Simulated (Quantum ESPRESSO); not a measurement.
# Sr2O (P6_3/mmc) in Quantum ESPRESSO: reference runs

Aim: a first look at Sr2O with PBE, on the cell as given.

Program: Quantum ESPRESSO 7.5. These are calculated values, not measurements. Logs are shortened: lines on timing, memory, paths and dates and some standing lists are left out, and cuts for length are marked.

## 1. The crystal as given

Symmetry: P6_3/mmc, No. 194, hexagonal system. The conventional cell has a = 4.276 Å, b = 4.276 Å, c = 5.804 Å, α = 90.00°, β = 90.00°, γ = 120.00°. Sr (site symmetry -6m2) has 3 O at 2.47 Å as nearest neighbours. Sr (site symmetry -3m) is surrounded by 2 O at 1.45 Å. Around O (site symmetry -6m2) lie 2 Sr at 1.45 Å.

The cell was built by a generator and needn't be a form met in nature.

## 2. Single point, PBE

pw.in

```
&CONTROL
  calculation = 'scf'
  prefix = 'pwscf'
  outdir = './tmp'
  pseudo_dir = './pseudo'
  tprnfor = .true.
  tstress = .true.
  disk_io = 'nowf'
/
&SYSTEM
  ibrav = 0
  nat = 6
  ntyp = 2
  ecutwfc = 55
  ecutrho = 440
  nbnd = 36
  occupations = 'smearing'
  smearing = 'fd'
  degauss = 0.00367493
/
&ELECTRONS
  conv_thr = 1.2d-09
  electron_maxstep = 120
  mixing_beta = 0.5
/
ATOMIC_SPECIES
Sr    87.6200 Sr_pbe_v1.uspp.F.UPF
O     15.9990 O.pbe-n-kjpaw_psl.0.1.UPF
CELL_PARAMETERS angstrom
   4.2757420800    0.0000000000    0.0000000000
  -2.1378710400    3.7029012600    0.0000000000
   0.0000000000    0.0000000000    5.8038191900
ATOMIC_POSITIONS crystal
Sr     0.6666666700    0.3333333300    0.2500000000
Sr     0.3333333300    0.6666666700    0.7500000000
Sr     0.0000000000    0.0000000000    0.0000000000
Sr     0.0000000000    0.0000000000    0.5000000000
O      0.0000000000    0.0000000000    0.2500000000
O      0.0000000000    0.0000000000    0.7500000000
K_POINTS automatic
7 7 5 0 0 0
```

Potentials or basis: SSSP 1.3 efficiency PBE.

Started as:

```sh
$ OMP_NUM_THREADS=1 pw.x -in pw.in > pw.out
```

pw.out:

```text
This program is part of the open-source Quantum ESPRESSO suite
     for quantum simulation of materials; please cite
         "P. Giannozzi et al., J. Phys.:Condens. Matter 21 395502 (2009);
         "P. Giannozzi et al., J. Phys.:Condens. Matter 29 465901 (2017);
         "P. Giannozzi et al., J. Chem. Phys. 152 154105 (2020);
     in publications or presentations arising from this work. More details at

     file O.pbe-n-kjpaw_psl.0.1.UPF: wavefunction(s)  2P renormalized
     Message from routine setup:
     using ibrav=0 with symmetry is DISCOURAGED, use correct ibrav instead

     G-vector sticks info
     --------------------
     sticks:   dense  smooth     PW     G-vecs:    dense   smooth      PW
     Sum        1969     979    283                96541    34029    5265

     Using Slab Decomposition

     bravais-lattice index     =            0
     lattice parameter (alat)  =       8.0800  a.u.
     unit-cell volume          =     620.1034 (a.u.)^3
     number of atoms/cell      =            6
     number of atomic types    =            2
     number of electrons       =        52.00
     number of Kohn-Sham states=           36
     kinetic-energy cutoff     =      55.0000  Ry
     charge density cutoff     =     440.0000  Ry
     scf convergence threshold =      1.2E-09
     mixing beta               =       0.5000
     number of iterations used =            8  plain     mixing
     Exchange-correlation= SLA  PW   PBX  PBC
                           (   1   4   3   4   0   0   0)

     celldm(1)=   8.079982  celldm(2)=   0.000000  celldm(3)=   0.000000
     celldm(4)=   0.000000  celldm(5)=   0.000000  celldm(6)=   0.000000

     crystal axes: (cart. coord. in units of alat)
               a(1) = (   1.000000   0.000000   0.000000 )
               a(2) = (  -0.500000   0.866025   0.000000 )
               a(3) = (   0.000000   0.000000   1.357383 )

     reciprocal axes: (cart. coord. in units 2 pi/alat)
               b(1) = (  1.000000  0.577350 -0.000000 )
               b(2) = (  0.000000  1.154701  0.000000 )
               b(3) = (  0.000000 -0.000000  0.736712 )

     PseudoPot. # 1 for Sr read from file:
     Sr_pbe_v1.uspp.F.UPF
     Pseudo is Ultrasoft + core correction, Zval = 10.0
     Generated by new atomic code, or converted to UPF format
     Using radial grid of  883 points,  6 beta functions with:
                l(1) =   0
                l(2) =   0
                l(3) =   1
                l(4) =   1
                l(5) =   2
                l(6) =   2
     Q(r) pseudized with  6 coefficients,  rinner =    1.400   1.400   1.400
                                                       1.400   1.400

     PseudoPot. # 2 for O  read from file:
     O.pbe-n-kjpaw_psl.0.1.UPF
     Pseudo is Projector augmented-wave + core cor, Zval =  6.0
     Generated using "atomic" code by A. Dal Corso  v.5.0.99 svn rev. 10869
     Shape of augmentation charge: BESSEL
     Using radial grid of 1095 points,  4 beta functions with:
                l(1) =   0
                l(2) =   0
                l(3) =   1
                l(4) =   1
     Q(r) pseudized with 0 coefficients

     atomic species   valence    mass     pseudopotential
     Sr               10.00    87.62000     Sr( 1.00)
     O                 6.00    15.99900     O ( 1.00)

     24 Sym. Ops., with inversion, found (12 have fractional translation)

   Cartesian axes

     site n.     atom                  positions (alat units)
         1        Sr     tau(   1) = (   0.5000000   0.2886751   0.3393457  )
         2        Sr     tau(   2) = (  -0.0000000   0.5773503   1.0180372  )
         3        Sr     tau(   3) = (   0.0000000   0.0000000   0.0000000  )
         4        Sr     tau(   4) = (   0.0000000   0.0000000   0.6786915  )
         5        O      tau(   5) = (   0.0000000   0.0000000   0.3393457  )
         6        O      tau(   6) = (   0.0000000   0.0000000   1.0180372  )

     number of k points=    24  Fermi-Dirac smearing, width (Ry)=  0.0037
                       cart. coord. in units 2pi/alat
        k(    1) = (   0.0000000   0.0000000   0.0000000), wk =   0.0081633
        k(    2) = (   0.0000000   0.0000000   0.1473424), wk =   0.0163265
        k(    3) = (   0.0000000   0.0000000   0.2946847), wk =   0.0163265
        k(    4) = (   0.0000000   0.1649572   0.0000000), wk =   0.0489796
        k(    5) = (   0.0000000   0.1649572   0.1473424), wk =   0.0979592
        k(    6) = (   0.0000000   0.1649572   0.2946847), wk =   0.0979592
[... 16 lines left out ...]
        k(   23) = (   0.2857143   0.4948717   0.1473424), wk =   0.0979592
        k(   24) = (   0.2857143   0.4948717   0.2946847), wk =   0.0979592

     Dense  grid:    96541 G-vectors     FFT dimensions: (  54,  54,  80)

     Smooth grid:    34029 G-vectors     FFT dimensions: (  40,  40,  54)

     Check: negative core charge=   -0.000001

     Initial potential from superposition of free atoms

     starting charge      51.8654, renormalised to      52.0000

     negative rho (up, down):  2.414E-01 0.000E+00
     Starting wfcs are   60 randomized atomic wfcs

     Self-consistent Calculation

     iteration #  1     ecut=    55.00 Ry     beta= 0.50
     Davidson diagonalization with overlap
     ethr =  1.00E-02,  avg # of iterations =  2.7

     negative rho (up, down):  2.420E-01 0.000E+00

     total energy              =    -360.17744375 Ry
     estimated scf accuracy    <       1.52964162 Ry

     iteration #  2     ecut=    55.00 Ry     beta= 0.50
     Davidson diagonalization with overlap
     ethr =  2.94E-03,  avg # of iterations =  3.8

     negative rho (up, down):  2.414E-01 0.000E+00

     total energy              =    -360.67743944 Ry
     estimated scf accuracy    <       0.37046665 Ry

     iteration #  3     ecut=    55.00 Ry     beta= 0.50
     Davidson diagonalization with overlap
     ethr =  7.12E-04,  avg # of iterations =  2.3

     negative rho (up, down):  2.422E-01 0.000E+00

     total energy              =    -360.74654526 Ry
     estimated scf accuracy    <       0.00718556 Ry

     iteration #  4     ecut=    55.00 Ry     beta= 0.50
     Davidson diagonalization with overlap
     c_bands:  1 eigenvalues not converged
     ethr =  1.38E-05,  avg # of iterations = 10.0

     negative rho (up, down):  2.426E-01 0.000E+00

     total energy              =    -360.74842564 Ry
     estimated scf accuracy    <       0.00138415 Ry

     iteration #  5     ecut=    55.00 Ry     beta= 0.50
     Davidson diagonalization with overlap
     ethr =  2.66E-06,  avg # of iterations =  4.9

     negative rho (up, down):  2.427E-01 0.000E+00

     total energy              =    -360.74856829 Ry
     estimated scf accuracy    <       0.00003274 Ry

     iteration #  6     ecut=    55.00 Ry     beta= 0.50
     Davidson diagonalization with overlap
     ethr =  6.30E-08,  avg # of iterations =  3.8

     negative rho (up, down):  2.426E-01 0.000E+00

     total energy              =    -360.74857581 Ry
     estimated scf accuracy    <       0.00000348 Ry

     iteration #  7     ecut=    55.00 Ry     beta= 0.50
     Davidson diagonalization with overlap
     ethr =  6.70E-09,  avg # of iterations =  2.9

     negative rho (up, down):  2.426E-01 0.000E+00
[... 8 lines left out ...]
     negative rho (up, down):  2.426E-01 0.000E+00

     total energy              =    -360.74857701 Ry
     estimated scf accuracy    <       0.00000002 Ry

     iteration #  9     ecut=    55.00 Ry     beta= 0.50
     Davidson diagonalization with overlap
     ethr =  3.95E-11,  avg # of iterations =  4.0

     negative rho (up, down):  2.426E-01 0.000E+00

     total energy              =    -360.74857702 Ry
     estimated scf accuracy    <          3.2E-09 Ry

     iteration # 10     ecut=    55.00 Ry     beta= 0.50
     Davidson diagonalization with overlap
     ethr =  6.15E-12,  avg # of iterations =  2.0

     negative rho (up, down):  2.426E-01 0.000E+00

     End of self-consistent calculation

          k = 0.0000 0.0000 0.0000 (  4261 PWs)   bands (ev):

   -24.6029 -22.7895 -20.0205 -19.7581 -17.5675 -11.6053  -5.6109  -5.0627
    -5.0627  -2.5904  -2.5904  -2.5621  -2.5621  -2.2981  -1.6914  -1.3976
    -1.3976   3.1736   3.1736   5.5907   8.3433   8.3433  11.6985  12.0495
    15.1263  15.1708  15.1708  17.3440  17.3440  18.1798  19.8890  19.8890
    19.9147  19.9147  20.3238  21.5048

          k = 0.0000 0.0000 0.1473 (  4310 PWs)   bands (ev):

   -24.4853 -23.0681 -19.9276 -19.7595 -17.1290 -12.5371  -4.9321  -4.9321
    -4.4182  -3.2550  -3.2550  -2.2460  -2.0721  -2.0721  -1.7521  -1.4377
    -1.4377   3.6189   3.6189   3.9846   7.7162   7.7162  12.3260  13.1033
    15.2258  15.3674  15.3674  17.0539  17.0539  17.8195  19.5162  19.7090
    19.7090  21.0609  21.0919  21.0920

          k = 0.0000 0.0000 0.2947 (  4304 PWs)   bands (ev):

   -24.1443 -23.6274 -19.8166 -19.7711 -15.9342 -14.2784  -4.5521  -4.5521
    -3.9635  -3.9635  -2.1066  -2.0298  -1.7704  -1.7544  -1.7544  -1.5553
    -1.5553   1.0775   4.7819   4.7819   6.3016   6.3016  13.0678  13.8880
    15.8348  15.8348  16.4443  16.4443  16.4937  18.0510  18.1150  19.9994
    20.0562  20.0562  20.5985  20.5985

          k = 0.0000 0.1650 0.0000 (  4273 PWs)   bands (ev):

   -24.5908 -22.7873 -19.9928 -19.7802 -17.6139 -11.6034  -5.6260  -5.1264
    -4.9965  -3.0229  -2.5783  -2.5733  -2.4888  -1.8275  -1.6897  -1.5200
    -1.3549   3.1464   3.2660   5.5767   8.3174   8.3494  11.7086  12.4846
    15.2615  15.4476  15.4645  17.0297  17.3632  17.8184  19.0322  19.6148
    19.6376  19.8745  20.6420  21.6091
[... 139 lines left out ...]
   -24.5320 -22.7769 -19.8693 -19.8622 -17.8490 -11.5938  -5.6496  -5.2149
    -5.0128  -3.5074  -3.1955  -2.2519  -2.0174  -1.8646  -1.5328  -1.3340
    -1.0504   3.2909   3.4907   5.5000   8.2673   8.3205  11.7420  13.9478
    14.0881  16.4794  17.3107  17.5081  17.5677  19.1889  19.5018  19.8239
    20.0993  20.1332  20.3085  20.9245

          k = 0.2857 0.4949 0.1473 (  4264 PWs)   bands (ev):

   -24.4155 -23.0365 -19.8677 -19.8600 -17.3328 -12.5422  -5.1340  -4.9598
    -4.4520  -3.5933  -3.3923  -2.1684  -2.0555  -1.9809  -1.6742  -1.1798
    -0.9773   3.7212   3.8799   3.9418   7.6785   7.7255  13.0898  14.1346
    14.2729  16.7689  16.8212  17.6645  17.7087  18.8119  18.8186  19.8600
    20.0175  20.2265  20.4181  21.1907

          k = 0.2857 0.4949 0.2947 (  4263 PWs)   bands (ev):

   -24.0791 -23.5731 -19.8638 -19.8601 -16.0335 -14.3177  -4.9496  -4.8697
    -3.7593  -3.7166  -2.2324  -2.1216  -2.0619  -1.8764  -1.7375  -0.9972
    -0.9310   1.0722   4.8175   4.9054   6.3608   6.4101  14.5825  14.7174
    15.0020  15.8694  16.8131  17.1233  18.1948  18.5048  18.9300  19.8791
    19.9869  20.6394  20.7902  21.1758

     the Fermi energy is    16.1545 ev

!    total energy              =    -360.74857702 Ry
     estimated scf accuracy    <          1.9E-10 Ry
     smearing contrib. (-TS)   =      -0.00116676 Ry
     internal energy E=F+TS    =    -360.74741026 Ry

     The total energy is F=E-TS. E is the sum of the following terms:
     one-electron contribution =     -87.13190265 Ry
     hartree contribution      =      74.70236931 Ry
     xc contribution           =     -91.19559536 Ry
     ewald contribution        =    -238.04756384 Ry
     one-center paw contrib.   =     -19.07471773 Ry

     convergence has been achieved in  10 iterations

     negative rho (up, down):  2.426E-01 0.000E+00

     Forces acting on atoms (cartesian axes, Ry/au):

     atom    1 type  1   force =    -0.00000000   -0.00000000   -0.00000000
     atom    2 type  1   force =    -0.00000000    0.00000000    0.00000000
     atom    3 type  1   force =    -0.00000000    0.00000000   -0.00000000
     atom    4 type  1   force =     0.00000000   -0.00000000    0.00000000
     atom    5 type  2   force =     0.00000000    0.00000000   -0.00000000
     atom    6 type  2   force =     0.00000000    0.00000000    0.00000000

     Total force =     0.000000     Total SCF correction =     0.000000

     Computing stress (Cartesian axis) and pressure

     negative rho (up, down):  2.426E-01 0.000E+00
          total   stress  (Ry/bohr**3)                   (kbar)     P=     1601.43
   0.00278849   0.00000000   0.00000000          410.20        0.00        0.00
   0.00000000   0.00278849  -0.00000000            0.00      410.20       -0.00
   0.00000000   0.00000000   0.02708185            0.00        0.00     3983.88

=------------------------------------------------------------------------------=
   JOB DONE.
=------------------------------------------------------------------------------=
```

Wall time 58 s (1 thread of Intel Xeon Platinum 8375C at 2.90GHz (Ice Lake), shared host); peak memory 0.43 GiB.

Results:

| Property | Result |
| --- | --- |
| Free energy | -4908.2344 eV |
| Pressure | 160.1 GPa |
| Band gap on the k mesh | none (metal or under the smearing width) |

Levels at points of the mesh, in eV from the Fermi level:
| k point | band 23 | band 24 | band 25 | band 26 | band 27 | band 28 | band 29 | band 30 |
| --- | --- | --- | --- | --- | --- | --- | --- | --- |
| (0.00, 0.00, 0.00) | -4.46 | -4.11 | -1.03 | -0.98 | -0.98 | 1.19 | 1.19 | 2.03 |

Caveat: the pressure on the cell as given is tens of GPa.
